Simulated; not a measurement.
# C3H10O2Si: molecular dynamics, part 3 of 3

Purpose: to follow the molecule's vibrations and see whether its bonds hold. The start is relaxed first. Runs: 40 steps of 3 fs at constant energy, with velocities drawn for 50 K; 32 steps of 1 fs under a Langevin thermostat at 200 K; 100 steps of 0.5 fs under a Langevin thermostat at 400 K. SMILES of the start: CO[SiH](C)OC.

RKS PBE0-D4/6-31G*. Earlier steps stand in the parts before.

## Step 12: Positions and forces

Extended XYZ, with forces in eV/Å:

```xyz
16
time_fs=8.5 T=327 dE=0.3965
Si   -0.171    0.048   -0.060   -0.701    0.479   -0.837
H     0.119   -0.104    1.407   -0.131    0.051   -0.139
O     1.254   -0.179   -0.866   -0.900    1.028   -0.559
C     2.079   -1.237   -0.633    1.108   -1.423    0.191
H     1.914   -2.117   -1.288   -0.283    0.320    0.225
H     3.119   -0.971   -0.749    0.553    0.483   -0.498
H     2.053   -1.535    0.405   -0.338   -0.621    0.693
C    -0.803    1.749   -0.665    0.023   -0.269    1.381
H    -1.740    1.935   -0.113    0.011    0.028   -0.253
H    -0.153    2.619   -0.442    0.013   -0.610   -0.060
H    -1.023    1.757   -1.722   -0.073   -0.168   -0.457
O    -1.358   -1.090   -0.456    0.126    1.769   -0.085
C    -1.386   -2.345    0.102    1.601   -2.497   -1.494
H    -0.907   -2.347    1.083    0.058   -0.325    0.298
H    -2.376   -2.811    0.173   -0.244    0.612    0.049
H    -0.800   -3.083   -0.620   -0.823    1.145    1.543
16
time_fs=16.5 T=329 dE=0.3658
Si   -0.183    0.053   -0.049   -0.398    0.638   -1.031
H     0.055   -0.214    1.398   -0.034    0.249    0.163
O     1.258   -0.123   -0.837    0.636   -0.796    0.140
C     2.092   -1.270   -0.590   -1.229   -0.140    0.609
H     1.937   -2.032   -1.390    0.348    0.571    0.278
H     3.130   -0.894   -0.551   -0.299   -0.529    0.074
H     1.774   -1.799    0.384    0.792    0.785   -1.041
C    -0.817    1.765   -0.670    0.756   -0.777    2.913
H    -1.772    1.953   -0.207   -0.700    0.049    0.118
H    -0.183    2.603   -0.345    0.160   -0.305   -0.254
H    -0.937    1.764   -1.704   -0.098   -0.033   -2.040
O    -1.315   -1.085   -0.506    0.187   -0.387    0.566
C    -1.410   -2.372    0.097    1.122   -0.612   -0.719
H    -0.904   -2.491    1.076    0.007    0.534   -0.192
H    -2.459   -2.580    0.279   -0.287   -0.291   -0.248
H    -0.916   -3.170   -0.569   -0.964    1.046    0.666
16
time_fs=25.0 T=312 dE=0.4768
Si   -0.204    0.075   -0.044   -0.179    0.034    0.240
H     0.007   -0.177    1.445   -0.009    0.297   -0.377
O     1.273   -0.118   -0.791   -0.051   -0.313    0.099
C     2.024   -1.286   -0.522    2.180    1.428    2.999
H     2.131   -1.915   -1.369   -0.469   -0.944   -0.903
H     3.121   -0.982   -0.249   -1.695   -0.211   -0.591
H     1.718   -1.813    0.450   -0.086    0.258   -1.482
C    -0.895    1.748   -0.605    0.175   -0.802   -0.987
H    -1.931    1.967   -0.254    0.885   -0.051   -0.133
H    -0.162    2.530   -0.382   -0.319    0.188    0.258
H    -0.897    1.680   -1.735   -0.225    0.075    1.004
O    -1.278   -1.091   -0.493   -0.040    0.059   -0.169
C    -1.406   -2.373    0.090   -2.207    1.704   -0.196
H    -0.904   -2.423    1.034    0.317   -0.321    0.860
H    -2.503   -2.555    0.177    0.596    0.040    0.513
H    -1.089   -3.099   -0.589    1.126   -1.441   -1.134
16
time_fs=33.5 T=392 dE=0.5708
Si   -0.186    0.095   -0.055   -1.195   -0.048    1.085
H    -0.128    0.041    1.453    0.341   -0.119   -0.219
O     1.304   -0.113   -0.730   -0.194   -0.395    0.522
C     1.989   -1.320   -0.441    0.612   -0.892   -1.124
H     2.094   -1.899   -1.389    0.191    0.485    0.420
H     2.968   -1.098   -0.032    0.423    0.260   -0.147
H     1.593   -2.077    0.256   -0.869    0.659    0.229
C    -0.953    1.687   -0.583   -0.631    1.682   -1.837
H    -1.986    2.064   -0.193    1.780   -1.255   -0.613
H    -0.243    2.500   -0.331   -0.178   -0.173   -0.067
H    -0.966    1.688   -1.754   -0.254    0.062    1.955
O    -1.265   -1.076   -0.475   -0.188    0.600   -0.969
C    -1.412   -2.336    0.050   -0.245   -0.063    2.173
H    -0.827   -2.421    0.997   -0.407   -0.181   -0.199
H    -2.472   -2.560    0.287    0.323    0.247   -0.109
H    -1.060   -3.105   -0.588    0.492   -0.868   -1.101
16
time_fs=41.5 T=449 dE=0.5460
Si   -0.178    0.115   -0.063   -1.096   -0.093    0.477
H    -0.230    0.035    1.444    0.445    0.071   -0.171
O     1.335   -0.119   -0.664    0.077    0.790    0.448
C     2.026   -1.343   -0.412   -1.569    0.946   -1.526
H     2.152   -1.693   -1.426    0.546   -0.972   -0.200
H     2.970   -1.188    0.060    0.685    0.161    0.646
H     1.338   -1.977    0.117    0.272   -0.953    0.592
C    -0.977    1.684   -0.617    0.750    1.113    2.087
H    -1.949    1.801   -0.114    0.098   -0.322   -0.131
H    -0.370    2.526   -0.211   -0.190   -0.287   -0.267
H    -1.103    1.881   -1.641   -0.135   -0.042   -1.669
O    -1.301   -1.028   -0.490    0.146    0.321   -0.170
C    -1.410   -2.296    0.045    0.158   -1.837   -0.953
H    -0.830   -2.510    0.941    0.594    0.387    0.374
H    -2.441   -2.513    0.376    0.054    0.039   -0.614
H    -1.042   -3.049   -0.744   -0.837    0.679    1.077
16
time_fs=50.0 T=287 dE=0.6852
Si   -0.200    0.136   -0.074   -1.714    0.018    0.310
H    -0.196   -0.020    1.434    0.106    0.327   -0.247
O     1.320   -0.108   -0.576    1.279   -0.479   -1.072
C     2.021   -1.327   -0.412   -1.931   -0.729    2.465
H     2.249   -1.876   -1.286    0.190   -0.028   -1.702
H     2.930   -1.153    0.140    0.502    0.170    0.275
H     1.390   -2.084    0.192    0.930    1.047   -0.524
C    -0.991    1.747   -0.651    2.666    0.019    2.344
H    -1.941    1.625   -0.225   -1.699    0.123    1.012
H    -0.429    2.558   -0.086   -0.863   -0.485   -0.952
H    -1.178    1.968   -1.659    0.385    0.259   -1.705
O    -1.340   -0.983   -0.534    0.647   -0.976    0.445
C    -1.423   -2.296    0.066    0.443    0.679   -0.885
H    -0.737   -2.491    0.942   -0.787    0.453   -0.640
H    -2.473   -2.399    0.297   -0.325   -0.381    0.684
H    -1.204   -3.032   -0.721    0.172   -0.015    0.194
```

On run 3: Against a set 400 K the second half averages 363 K with a spread of 49 K. The bonds all hold.

## Step 13: What came out

What follows sums up all 3 parts.

```
                                 quantity                                      value
                  relaxation of the start                   17 moves, 0.217 eV lower
                            run 1: length                39 steps of 3 fs, cut short
  run 1: temperature, first and last step                            50 and 747892 K
          run 1: temperature, second half     mean 709100 K, from 465845 to 753778 K
     run 1: potential energy, second half  +2640 meV/atom from this run's first step
run 1: largest change of the total energy                          87374.74 meV/atom
            run 1: bonds formed or broken                                          8
                            run 2: length                           32 steps of 1 fs
  run 2: temperature, first and last step                              188 and 144 K
          run 2: temperature, second half              mean 179 K, from 126 to 229 K
     run 2: potential energy, second half    +13 meV/atom from this run's first step
            run 2: bonds formed or broken                                          0
                            run 3: length                        100 steps of 0.5 fs
  run 3: temperature, first and last step                              375 and 287 K
          run 3: temperature, second half              mean 363 K, from 266 to 449 K
     run 3: potential energy, second half    +34 meV/atom from this run's first step
            run 3: bonds formed or broken                                          0
```

In words: Mean temperatures of the second halves: none that means anything (unstable run), 179 K, 363 K. Bonds changed in run 1 (an artefact of the unstable or too long step). Averages from a run of 50 fs with 16 atoms are rough. The nuclei move classically, without zero-point motion, which matters most for hydrogen.

Run times: 4 timed runs behind this (inputs of 16 atoms; 1 unconverged or failed) lasted 3.9 to 22 min of wall time each, on 2 threads of Intel Xeon at 2.5 GHz (Skylake/Cascade Lake). Among them: PBE0-D4/6-31G* relaxation, 3.9 min; PBE0-D4/6-31G* dynamics (2 runs), 5.5 to 16 min each. Launch command: `dft run input.yaml --threads 2 --pin off --max-ram 3072MiB --backend cpu --events-out ev --progress --plain --runs-dir out`. This isn't a like-for-like benchmark. The hosts were shared with other jobs. The program was a development build.
